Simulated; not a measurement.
# RuF4: what a guessed cell relaxes into, part 2 of 3

Where does this trial cell of RuF4 go when cell and atoms are let free?

DFT PBE, scalar-relativistic, plane waves, PAW.

### 3 A loose first relaxation

input.yaml

```yaml
crystal:
  lattice:
    - [3.14933064, 0.0, 0.0]
    - [-1.57466532, 2.72740034, 0.0]
    - [0.0, 0.0, 6.83471827]
  atoms:
    - { symbol: Ru, position: [0.0, 0.0, 0.5], spin: 1.0 }
    - { symbol: F, position: [0.5, 0.0, 0.5] }
    - { symbol: F, position: [0.0, 0.5, 0.5] }
    - { symbol: F, position: [0.5, 0.5, 0.5] }
    - { symbol: F, position: [0.0, 0.0, 0.0] }
basis:
  ecutwfc: 420
kpoints:
  mp_grid: { grid: [6, 6, 4] }
hamiltonian:
  xc: pbe
scf:
  occupations: { method: gaussian, width: 0.1 }
  lower_state_search: "off"
output:
  forces: true
  stress: true
  eigenvalues: true
  populations: true
magnetization:
  spin_polarized: true
relax:
  adjacent_minimum: "off"
  f_tol: 0.04
  max_steps: 70
  cell: { stress_tol: 0.4 }
```

On the command line:

```sh
$ dft run input.yaml --threads 1 --pin off --max-ram 2560MiB --backend cpu --events-out ev --progress --plain --runs-dir out
```

Output:

```text
Warning: RAYON_NUM_THREADS=1 ignored (pool sized by the plan → 1); use --threads N
Engine: dft, aarch64-unknown-linux-gnu
Pseudopotentials: kind: paw
Pseudopotential: Ru, paw, valence charge 16, recommended cutoff 420 eV (normal), Ru.paw
Pseudopotential: F, paw, valence charge 7, recommended cutoff 420 eV (normal), F.paw
Functional definition: PBE
  parameter kappa = 0.804
  parameter beta = 0.06672455060314922
  exchange = pbe_x(kappa = kappa, mu = beta*pi^2/3)
  correlation = pbe_c(beta = beta)
Crystal: 5 atoms, lattice volume = 58.707 Å³
Basis set: ecut = 420 eV, 1139 PW (Γ), exchange–correlation on 48×48×96 points (8 copies of the dense FFT grid, shifted against one another)
Bands: 28, of which v1, the nominal top of the filled ones, is band 22 counted from 1 (21 counted from 0)
Symmetry: 24 space group operations
Space group: P6/mmm (ITA 191), of the structure as read, at distance tolerance 3.9e-5 Å
Magnetic group: BNS 191.233 (UNI 1463), of the structure as read, at distance tolerance 3.9e-5 Å
k-points: 21 of 144
Non-local potential: Ru, projectors of the file, l = 0: 3, l = 1: 2, l = 2: 2, l = 3: 1
Non-local potential: F, projectors of the file, l = 0: 2, l = 1: 2, l = 2: 1
PAW form: soft (Blöchl's): semilocal exchange-correlation on the pseudo side does not see the compensation charge
PAW one-centre angular grid: Ru, 590 points (default); XC on 64 Gauss nodes
PAW one-centre angular grid: F, 110 points (default); XC on 64 Gauss nodes
Starting moments: Σ|m| = 1 μB on 1 of 5 sites
Initial wavefunctions: pseudopotential atomic-orbital guess
Functional: x = pbe(κ = 0.804, μ = 0.2195149727645171), c = pbe(β = 0.06672455060314922)
SCF iter   1: F=—  HF=-9070.729841 eV  |F-HF|=—  |Δ(HF+E_count)|=         —  Δρ=8.01e-2 (↑8.01e-2 ↓7.01e-2)  dr2=7.74e0  dr2_m=2.49e-1  M=0.485 μB ∫|m|=0.502 μB  β_m=0.30  ethr=3.10e-3  ⟨swp⟩=6.2  Hψ=5618  notcnv=0
preconditioner: auto → none  [metal: Δε(μ)=0.018 eV  Ē_g=18.445 eV  σ=0.100 eV  W_gap=0.10  n_scr=22 (ndim 8)  ℏωp=29.1 eV  f_vac=0.369  D(μ)=4.78/eV (n_scr^D=50)  sad-step TF]
SCF iter   2: F=—  HF=-9069.779939 eV  |F-HF|=—  |Δ(HF+E_count)|=   9.50e-1  Δρ=5.95e-2 (↑5.10e-2 ↓5.95e-2)  dr2=2.64e0  dr2_m=2.41e-1  M=0.197 μB ∫|m|=0.225 μB  β_m=0.30  ethr=3.10e-3  ⟨swp⟩=2.0  Hψ=2312  notcnv=0  defer=60
SCF iter   3: F=—  HF=-9069.902510 eV  |F-HF|=—  |Δ(HF+E_count)|=   1.23e-1  Δρ=3.92e-2 (↑3.92e-2 ↓3.65e-2)  dr2=7.15e0  dr2_m=1.31e-1  M=0.167 μB ∫|m|=0.191 μB  β_m=0.30  ethr=3.10e-3  ⟨swp⟩=2.5  Hψ=2218  notcnv=0  defer=58
SCF iter   4: F=—  HF=-9069.222224 eV  |F-HF|=—  |Δ(HF+E_count)|=   6.80e-1  Δρ=3.39e-2 (↑3.23e-2 ↓3.39e-2)  dr2=1.82e0  dr2_m=6.70e-2  M=0.200 μB ∫|m|=0.216 μB  β_m=0.30  ethr=3.10e-3  ⟨swp⟩=2.1  Hψ=1718  notcnv=0  defer=60
SCF iter   5: F=—  HF=-9069.099096 eV  |F-HF|=—  |Δ(HF+E_count)|=   1.23e-1  Δρ=2.13e-2 (↑2.13e-2 ↓1.05e-2)  dr2=5.92e-1  dr2_m=7.61e-2  M=0.104 μB ∫|m|=0.123 μB  β_m=0.30  ethr=3.10e-3  ⟨swp⟩=2.0  Hψ=1702  notcnv=0  defer=48
SCF iter   6: F=—  HF=-9069.107135 eV  |F-HF|=—  |Δ(HF+E_count)|=   8.04e-3  Δρ=2.37e-2 (↑1.05e-2 ↓2.37e-2)  dr2=1.07e0  dr2_m=3.74e-2  M=0.257 μB ∫|m|=0.265 μB  β_m=0.30  ethr=1.35e-3  ⟨swp⟩=2.0  Hψ=1333  notcnv=0  defer=48
SCF iter   7: F=—  HF=-9069.095161 eV  |F-HF|=—  |Δ(HF+E_count)|=   1.20e-2  Δρ=1.85e-2 (↑1.85e-2 ↓6.79e-3)  dr2=1.98e-1  dr2_m=7.88e-2  M=0.249 μB ∫|m|=0.267 μB  β_m=0.30  ethr=1.35e-3  ⟨swp⟩=1.1  Hψ=1517  notcnv=0  defer=47
SCF iter   8: F=—  HF=-9069.122296 eV  |F-HF|=—  |Δ(HF+E_count)|=   2.71e-2  Δρ=3.39e-2 (↑1.17e-2 ↓3.39e-2)  dr2=7.10e-1  dr2_m=2.66e-1  M=0.612 μB ∫|m|=0.617 μB  β_m=0.30  ethr=4.51e-4  ⟨swp⟩=1.8  Hψ=1255  notcnv=0  defer=47
SCF iter   9: F=—  HF=-9069.150552 eV  |F-HF|=—  |Δ(HF+E_count)|=   2.83e-2  Δρ=2.39e-2 (↑1.81e-2 ↓2.39e-2)  dr2=4.83e-2  dr2_m=2.35e-1  M=0.662 μB ∫|m|=0.669 μB  β_m=0.30  ethr=4.51e-4  ⟨swp⟩=1.1  Hψ=1516  notcnv=0  defer=47
SCF iter  10: F=—  HF=-9069.188671 eV  |F-HF|=—  |Δ(HF+E_count)|=   3.81e-2  Δρ=2.74e-2 (↑1.28e-2 ↓2.74e-2)  dr2=3.04e-1  dr2_m=2.10e-1  M=0.756 μB ∫|m|=0.764 μB  β_m=0.30  ethr=1.10e-4  ⟨swp⟩=1.6  Hψ=1164  notcnv=0  defer=47
SCF iter  11: F=—  HF=-9069.235450 eV  |F-HF|=—  |Δ(HF+E_count)|=   4.68e-2  Δρ=3.88e-2 (↑9.74e-3 ↓3.88e-2)  dr2=1.41e0  dr2_m=2.73e-1  M=0.880 μB ∫|m|=0.889 μB  β_m=0.30  ethr=1.10e-4  ⟨swp⟩=1.5  Hψ=1160  notcnv=0  defer=47
SCF iter  12: F=—  HF=-9069.290234 eV  |F-HF|=—  |Δ(HF+E_count)|=   5.48e-2  Δρ=4.49e-2 (↑8.93e-3 ↓4.49e-2)  dr2=2.69e0  dr2_m=2.66e-1  M=0.942 μB ∫|m|=0.957 μB  β_m=0.30  ethr=1.10e-4  ⟨swp⟩=1.3  Hψ=1445  notcnv=0  defer=48
Mixer restart at iter 12: flushing history
spin-set hold released at iteration 12 (site moments contracting): the magnetisation degrees of freedom join the quasi-Newton model from the next iteration; the mixer history was flushed
SCF iter  13: F=—  HF=-9071.399353 eV  |F-HF|=—  |Δ(HF+E_count)|=    2.11e0  Δρ=8.56e-2 (↑2.96e-2 ↓8.56e-2)  dr2=1.14e1  dr2_m=6.23e-1  M=0.062 μB ∫|m|=0.160 μB  β_m=0.19  ethr=1.10e-4  ⟨swp⟩=3.7  Hψ=2790  notcnv=0  defer=49  recentre
SCF iter  14: F=—  HF=-9069.470085 eV  |F-HF|=—  |Δ(HF+E_count)|=    1.93e0  Δρ=6.34e-2 (↑1.91e-2 ↓6.34e-2)  dr2=6.29e0  dr2_m=4.40e-1  M=0.092 μB ∫|m|=0.174 μB  β_m=0.43  ethr=1.10e-4  ⟨swp⟩=2.8  Hψ=2646  notcnv=0  defer=60
SCF iter  15: F=—  HF=-9069.238758 eV  |F-HF|=—  |Δ(HF+E_count)|=   2.31e-1  Δρ=1.51e-2 (↑8.88e-3 ↓1.51e-2)  dr2=3.04e-1  dr2_m=2.57e-2  M=0.693 μB ∫|m|=0.711 μB  β_m=0.29  ethr=1.10e-4  ⟨swp⟩=2.1  Hψ=2319  notcnv=0  defer=60
SCF iter  16: F=—  HF=-9069.273126 eV  |F-HF|=—  |Δ(HF+E_count)|=   3.44e-2  Δρ=3.90e-2 (↑9.58e-3 ↓3.90e-2)  dr2=2.14e0  dr2_m=1.95e-1  M=0.918 μB ∫|m|=0.930 μB  β_m=0.33  ethr=1.10e-4  ⟨swp⟩=1.4  Hψ=1465  notcnv=0  defer=48  recentre
SCF iter  17: F=—  HF=-9069.228117 eV  |F-HF|=—  |Δ(HF+E_count)|=   4.50e-2  Δρ=1.01e-2 (↑7.05e-3 ↓1.01e-2)  dr2=1.46e-1  dr2_m=9.34e-3  M=0.646 μB ∫|m|=0.666 μB  β_m=0.28  ethr=1.10e-4  ⟨swp⟩=1.4  Hψ=1231  notcnv=0  defer=48
SCF iter  18: F=—  HF=-9069.219791 eV  |F-HF|=—  |Δ(HF+E_count)|=   8.33e-3  Δρ=5.79e-3 (↑4.30e-3 ↓5.79e-3)  dr2=6.33e-2  dr2_m=3.72e-3  M=0.519 μB ∫|m|=0.546 μB  β_m=0.36  ethr=1.10e-4  ⟨swp⟩=1.0  Hψ=1413  notcnv=0  defer=48
SCF iter  19: F=—  HF=-9069.216977 eV  |F-HF|=—  |Δ(HF+E_count)|=   2.81e-3  Δρ=4.72e-3 (↑3.06e-3 ↓4.72e-3)  dr2=3.92e-2  dr2_m=2.42e-3  M=0.529 μB ∫|m|=0.555 μB  β_m=0.68  ethr=1.10e-4  ⟨swp⟩=1.0  Hψ=1147  notcnv=0  defer=48
SCF iter  20: F=—  HF=-9069.215580 eV  |F-HF|=—  |Δ(HF+E_count)|=   1.40e-3  Δρ=5.83e-3 (↑1.33e-3 ↓5.83e-3)  dr2=4.80e-2  dr2_m=4.24e-3  M=0.621 μB ∫|m|=0.642 μB  β_m=0.64  ethr=8.90e-5  ⟨swp⟩=1.0  Hψ=1128  notcnv=0  defer=48
SCF iter  21: F=—  HF=-9069.214638 eV  |F-HF|=—  |Δ(HF+E_count)|=   9.42e-4  Δρ=2.45e-3 (↑6.13e-4 ↓2.45e-3)  dr2=8.58e-3  dr2_m=8.10e-4  M=0.592 μB ∫|m|=0.614 μB  β_m=0.61  ethr=8.90e-5  ⟨swp⟩=1.0  Hψ=1209  notcnv=0  defer=48
SCF iter  22: F=—  HF=-9069.214411 eV  |F-HF|=—  |Δ(HF+E_count)|=   2.27e-4  Δρ=1.29e-3 (↑3.16e-4 ↓1.29e-3)  dr2=2.45e-3  dr2_m=2.04e-4  M=0.579 μB ∫|m|=0.603 μB  β_m=0.51  ethr=1.95e-5  ⟨swp⟩=1.0  Hψ=1128  notcnv=0  defer=48
SCF iter  23: F=—  HF=-9069.214323 eV  |F-HF|=—  |Δ(HF+E_count)|=   8.82e-5  Δρ=3.51e-4 (↑1.42e-4 ↓3.51e-4)  dr2=1.99e-4  dr2_m=1.60e-5  M=0.570 μB ∫|m|=0.594 μB  β_m=0.75  ethr=5.57e-6  ⟨swp⟩=1.0  Hψ=1128  notcnv=0  defer=48
SCF iter  24: F=—  HF=-9069.214308 eV  |F-HF|=—  |Δ(HF+E_count)|=   1.45e-5  Δρ=5.19e-5 (↑3.16e-5 ↓5.19e-5)  dr2=3.02e-6  dr2_m=2.20e-7  M=0.565 μB ∫|m|=0.590 μB  β_m=0.67  ethr=4.52e-7  ⟨swp⟩=1.3  Hψ=1176  notcnv=0  defer=48
SCF iter  25: F=—  HF=-9069.214335 eV  |F-HF|=—  |Δ(HF+E_count)|=   2.70e-5  Δρ=4.72e-5 (↑3.86e-5 ↓4.72e-5)  dr2=2.84e-6  dr2_m=5.67e-8  M=0.565 μB ∫|m|=0.589 μB  β_m=0.77  ethr=6.86e-9  ⟨swp⟩=2.1  Hψ=1745  notcnv=0  defer=48
SCF iter  26: F=—  HF=-9069.214335 eV  |F-HF|=—  |Δ(HF+E_count)|=   1.68e-7  Δρ=1.12e-4 (↑2.62e-5 ↓1.12e-4)  dr2=1.71e-5  dr2_m=1.39e-6  M=0.566 μB ∫|m|=0.590 μB  β_m=0.53  ethr=6.46e-9  ⟨swp⟩=2.0  Hψ=1821  notcnv=0  defer=48  recentre
SCF iter  27: F=—  HF=-9069.214334 eV  |F-HF|=—  |Δ(HF+E_count)|=   5.85e-7  Δρ=3.35e-5 (↑1.14e-5 ↓3.35e-5)  dr2=1.53e-6  dr2_m=1.30e-7  M=0.565 μB ∫|m|=0.589 μB  β_m=0.41  ethr=6.46e-9  ⟨swp⟩=1.3  Hψ=1242  notcnv=0  defer=48
iter 28 did not close the SCF: its close was put off for a magnetic moment that had not settled (scf_convergence_deferred on its scf_iter line)
SCF iter  28: F=-9069.214334 eV  HF=-9069.214334 eV  |F-HF|=1.44e-8  |Δ(HF+E_count)|=   5.18e-8  Δρ=4.03e-6 (↑2.10e-6 ↓4.03e-6)  dr2=1.76e-8  dr2_m=2.39e-9  M=0.564 μB ∫|m|=0.589 μB  β_m=0.42  ethr=2.27e-10  ⟨swp⟩=9.4  Hψ=4476  notcnv=0
SCF iter  29: F=-9069.214334 eV  HF=-9069.214334 eV  |F-HF|=1.11e-10  |Δ(HF+E_count)|=  9.64e-11  Δρ=8.02e-7 (↑6.40e-7 ↓8.02e-7)  dr2=4.06e-10  dr2_m=8.87e-11  M=0.564 μB ∫|m|=0.589 μB  ethr=3.99e-11  ⟨swp⟩=1.9  Hψ=2566  notcnv=0
SCF 1 converged in 29 iterations: F = -9069.214334 eV  dr2 = 4.06e-10
relax step   1: F+E_penalty+E_count = -9069.21433414 eV  Δ(F+E_penalty+E_count) = +0.000e0 eV  max|allowed force component| = 2.819e-29 eV/Å  Δτ_max = 0.0000 Å  P = +266.556 GPa  Ω = 58.707 Å³  (29 SCF iters, dr2 threshold 1.00e-7 eV, accepted)
[... from here on, the SCF cycles and remarks between the steps are left out, and one step in 2 is shown ...]
relax step   2: F+E_penalty+E_count = -9081.14630869 eV  Δ(F+E_penalty+E_count) = -1.193e1 eV  max|allowed force component| = 3.142e-29 eV/Å  Δτ_max = 0.0000 Å  P = +170.977 GPa  Ω = 64.482 Å³  energy of the carried Pulay correction = -2.084e-2 eV  (15 SCF iters, dr2 threshold 5.00e-7 eV, accepted)
relax step   4: F+E_penalty+E_count = -9094.07985243 eV  Δ(F+E_penalty+E_count) = -5.006e0 eV  max|allowed force component| = 4.461e-29 eV/Å  Δτ_max = 0.0000 Å  P = +58.158 GPa  Ω = 76.373 Å³  energy of the carried Pulay correction = -5.763e-2 eV  (19 SCF iters, dr2 threshold 5.00e-7 eV, accepted)
relax step   6: F+E_penalty+E_count = -9098.18989893 eV  Δ(F+E_penalty+E_count) = -1.238e0 eV  max|allowed force component| = 4.383e-30 eV/Å  Δτ_max = 0.0000 Å  P = +5.332 GPa  Ω = 81.633 Å³  energy of the carried Pulay correction = -6.915e-2 eV  (22 SCF iters, dr2 threshold 5.00e-7 eV, accepted)
relax step   8: F+E_penalty+E_count = -9099.25936606 eV  Δ(F+E_penalty+E_count) = -5.144e-1 eV  max|allowed force component| = 6.932e-30 eV/Å  Δτ_max = 0.0000 Å  P = -6.301 GPa  Ω = 75.474 Å³  energy of the carried Pulay correction = -4.846e-2 eV  (17 SCF iters, dr2 threshold 5.00e-7 eV, accepted)
relax step  10: F+E_penalty+E_count = -9100.44583790 eV  Δ(F+E_penalty+E_count) = -6.261e-1 eV  max|allowed force component| = 1.853e-29 eV/Å  Δτ_max = 0.0000 Å  P = -8.605 GPa  Ω = 67.007 Å³  energy of the carried Pulay correction = -1.887e-2 eV  (12 SCF iters, dr2 threshold 5.00e-7 eV, accepted)
relax step  12: F+E_penalty+E_count = -9101.61907471 eV  Δ(F+E_penalty+E_count) = -5.417e-1 eV  max|allowed force component| = 8.388e-30 eV/Å  Δτ_max = 0.0000 Å  P = -4.961 GPa  Ω = 58.245 Å³  energy of the carried Pulay correction = +1.560e-2 eV  (11 SCF iters, dr2 threshold 5.00e-7 eV, accepted)
relax step  14: F+E_penalty+E_count = -9101.79630278 eV  Δ(F+E_penalty+E_count) = -1.741e-2 eV  max|allowed force component| = 2.382e-29 eV/Å  Δτ_max = 0.0000 Å  P = -0.106 GPa  Ω = 54.967 Å³  energy of the carried Pulay correction = +2.980e-2 eV  (10 SCF iters, dr2 threshold 5.00e-7 eV, accepted)
relax step  16: F+E_penalty+E_count = -9105.04450303 eV  Δ(F+E_penalty+E_count) = -1.062e0 eV  max|allowed force component| = 1.120e-29 eV/Å  Δτ_max = 0.0000 Å  P = +19.179 GPa  Ω = 58.828 Å³  energy of the carried Pulay correction = -2.100e-2 eV  (25 SCF iters, dr2 threshold 5.00e-7 eV, accepted)
relax step  18: F+E_penalty+E_count = -9105.48035230 eV  Δ(F+E_penalty+E_count) = -1.248e-2 eV  max|allowed force component| = 1.991e-29 eV/Å  Δτ_max = 0.0000 Å  P = +0.462 GPa  Ω = 64.018 Å³  energy of the carried Pulay correction = -4.704e-2 eV  (9 SCF iters, dr2 threshold 5.00e-7 eV, accepted)
relax step  20: F+E_penalty+E_count = -9105.66182446 eV  Δ(F+E_penalty+E_count) = -1.819e-1 eV  max|allowed force component| = 6.022e-30 eV/Å  Δτ_max = 0.0000 Å  P = +4.248 GPa  Ω = 64.179 Å³  stress off target by 5.48e0 GPa  SCF on the basis re-selected at this cell (its energy is not comparable with the rows above)  (13 SCF iters)
relax step  22: F+E_penalty+E_count = -9105.68341296 eV  Δ(F+E_penalty+E_count) = +1.983e-3 eV  max|allowed force component| = 2.958e-30 eV/Å  Δτ_max = 0.0000 Å  P = -0.059 GPa  Ω = 66.605 Å³  energy of the carried Pulay correction = -1.355e-2 eV  (8 SCF iters, dr2 threshold 5.00e-7 eV, accepted)
relax step  23: F+E_penalty+E_count = -9105.69778905 eV  Δ(F+E_penalty+E_count) = -1.438e-2 eV  max|allowed force component| = 5.331e-30 eV/Å  Δτ_max = 0.0000 Å  P = +0.052 GPa  Ω = 66.605 Å³  stress off target by 1.57e-1 GPa  SCF on the basis re-selected at this cell (its energy is not comparable with the rows above)  (8 SCF iters)
[... 1 line left out ...]
SCF converged after 8 iterations
Magnetization: 2.7638 μB (23.3819 up, 20.6181 down)
Absolute magnetization: 2.7812 μB (∫|ρ↑−ρ↓|, with the PAW one-centre terms)
Spin contamination: 0.0219 ħ² per cell (⟨S²⟩ above its minimum at these occupations)
Per-site moments (μB) at R_I (Å): [(1.6494374971404158, 0.8203880602308236), (0.14084818333286755, 0.906923543762817), (0.1408481833328673, 0.906923543762817), (0.14084818333286733, 0.906923543762817), (0.11691119280645482, 0.8203880602308236)]
Free energy (F): -9105.697789 eV
Harris-Foulkes:  -9105.697789 eV  (|F-HF|=1.98e-9)
Internal energy: -9105.674083 eV  (E = F + TS)
E sigma→0 (E₀):  -9105.685936 eV
Entropy (-TS):   -0.023706 eV (-4.741 meV/atom)
Fermi energy:    4.357265 eV
--- Per-component energies (eV) ---
  E_band       = -496.265300
  E_kinetic    = 1323.135367
  E_local      = -4964.227725  (includes V_loc(G=0)·N_el)
  E_nonlocal   = 640.615723
  E_hartree    = 1812.707603
  E_xc         = -501.781469
  E_vxc        = -637.681751  (∫ρ·V_xc dr)
  E_paw        = -4261.394301  (= ΣΔE_a)
  E_vpaw       = -483.530556  (= ΣTr[D̂ρ^β])
  E_aug_tail   = 0.007848  (compensation charges beyond the density's cutoff)
  E_ewald      = -3154.737128
  E_smearing   = -0.023706  (= −TS)
  E_closure    = 0.000000  (closes the sum)
  Σ components = -9105.697789   (vs F -9105.697789, Δ=0.00e0)
--- Forces (eV/Å), atoms counted from 1 ---
  atom   1  Ru     0.00000000     0.00000000     0.00000000
  atom   2  F      0.00000000     0.00000000     0.00000000
  atom   3  F      0.00000000     0.00000000     0.00000000
  atom   4  F     -0.00000000     0.00000000     0.00000000
  atom   5  F     -0.00000000     0.00000000     0.00000000
  max |Σ_I F_I| component: 1.02e-29 eV/Å
--- Stress (GPa, compression-positive) ---
        0.156269      -0.000000       0.000000
        0.000000       0.156269      -0.000000
        0.000000      -0.000000      -0.156788
  P = ⅓ Tr σ = 0.0519 GPa (0.519 kbar)
--- Band table (eV; the first three rows and the last of 42) ---
[... 4 lines left out ...]
--- Relaxed structure (20 steps of the walk, 20 accepted, 3 SCFs on fresh bases) ---
  F+E_penalty+E_count = -9105.69778905 eV   max|allowed force component| = 5.331e-30 eV/Å   (the final SCF, on the basis selected at the relaxed cell)
  cell:  # Å, volume = 66.6054 Å³
    - [4.397205060668205, 3.930802457630696e-33, 1.2697753397827708e-18]
    - [-2.1986025303341026, 3.8080912881881592, -6.348876698913871e-19]
    - [2.7556829384758e-18, -3.337478047019437e-33, 3.977639079907023]
  atoms:
    - { symbol: Ru, position: [9.62964972193618e-35, -3.576679097844532e-36, 0.5] }
    - { symbol: F, position: [0.5, 1.8906863592252883e-35, 0.5] }
    - { symbol: F, position: [-3.133448293240435e-19, 0.5, 0.5] }
    - { symbol: F, position: [0.5, 0.5, 0.5] }
    - { symbol: F, position: [1.3948641372676737e-35, 2.477988100548727e-35, -1.5077676555362571e-38] }
--- Löwdin populations: 5 sites ---
  site symbol       q [e]    m [muB]
     0     Ru     14.3138     2.0967
     1      F      7.3820     0.1571
     2      F      7.3820     0.1571
     3      F      7.3820     0.1571
     4      F      7.3775     0.1409
  spilling = 0.003697 (of n_electrons = 44.000000)
```

Wall time 2.4 min (1 thread of Arm Neoverse V2, shared host); peak memory 0.35 GiB.

The steps of the relaxation:

| step | energy from step 1 (eV/cell) | largest force component (eV/Å) | pressure (GPa) | volume (Å³) |
| --- | --- | --- | --- | --- |
| 1 | 0.0000 | 0.0000 | 266.56 | 58.71 |
| 2 | -11.9320 | 0.0000 | 170.98 | 64.48 |
| 3 | -19.8592 | 0.0000 | 105.59 | 70.44 |
| 4 | -24.8655 | 0.0000 | 58.16 | 76.37 |
| 5 | -27.7378 | 0.0000 | 24.85 | 81.10 |
| 6 | -28.9756 | 0.0000 | 5.33 | 81.63 |
| 7 | -29.5306 | 0.0000 | -2.87 | 79.22 |
| 8 | -30.0450 | 0.0000 | -6.30 | 75.47 |
| 9 | -30.6054 | 0.0000 | -8.60 | 71.36 |
| 10 | -31.2315 | 0.0000 | -8.61 | 67.01 |
| 11 | -31.8630 | 0.0000 | -7.54 | 62.48 |
| 12 | -32.4047 | 0.0000 | -4.96 | 58.25 |
| 13 | -32.5646 | 0.0000 | 3.01 | 53.92 |
| 14 | -32.5820 | 0.0000 | -0.11 | 54.97 |
| 15 | -34.7684 | 0.0000 | 37.61 | 54.97 |
| 16 | -35.8302 | 0.0000 | 19.18 | 58.83 |
| 17 | -36.2535 | 0.0000 | 3.72 | 62.86 |
| 18 | -36.2660 | 0.0000 | 0.46 | 64.02 |
| 19 | -36.2656 | 0.0000 | -0.01 | 64.18 |
| 20 | -36.4475 | 0.0000 | 4.25 | 64.18 |
| 21 | -36.4711 | 0.0000 | 1.17 | 65.87 |
| 22 | -36.4691 | 0.0000 | -0.06 | 66.61 |
| 23 | -36.4835 | 0.0000 | 0.05 | 66.61 |

Step 1 is the start. Steps 15, 20, 23 each repeat the geometry before them on a plane-wave basis chosen anew, so the energy can jump there without any move. The walk judges its steps with a correction for the finite basis (Pulay term) that this column leaves out, so accepted steps can climb here and lower ones be refused.

|  | before | after | change |
| --- | --- | --- | --- |
| a (Å) | 3.149 | 4.397 | +39.6 % |
| b (Å) | 3.149 | 4.397 | +39.6 % |
| c (Å) | 6.835 | 3.978 | -41.8 % |
| volume (Å³/atom) | 11.74 | 13.32 | +13.5 % |
| shortest distance (Å) | 1.575 | 1.989 | +26.3 % |
| space group (0.01 Å) | P6/mmm | P6/mmm | same |

Forces and stress were held to the start's 24 operations: a distortion of lower symmetry was not tested.

By site:

```
atom  moment in the atom's sphere (μB)  Löwdin electrons
 Ru1                              1.65             14.31
  F2                              0.14              7.38
  F3                              0.14              7.38
  F4                              0.14              7.38
  F5                              0.12              7.38
```

The Löwdin counts miss 0.16 of the 44 electrons, which the atomic orbitals do not span, so they are no charges.

(Continued in part 3 of 3.)
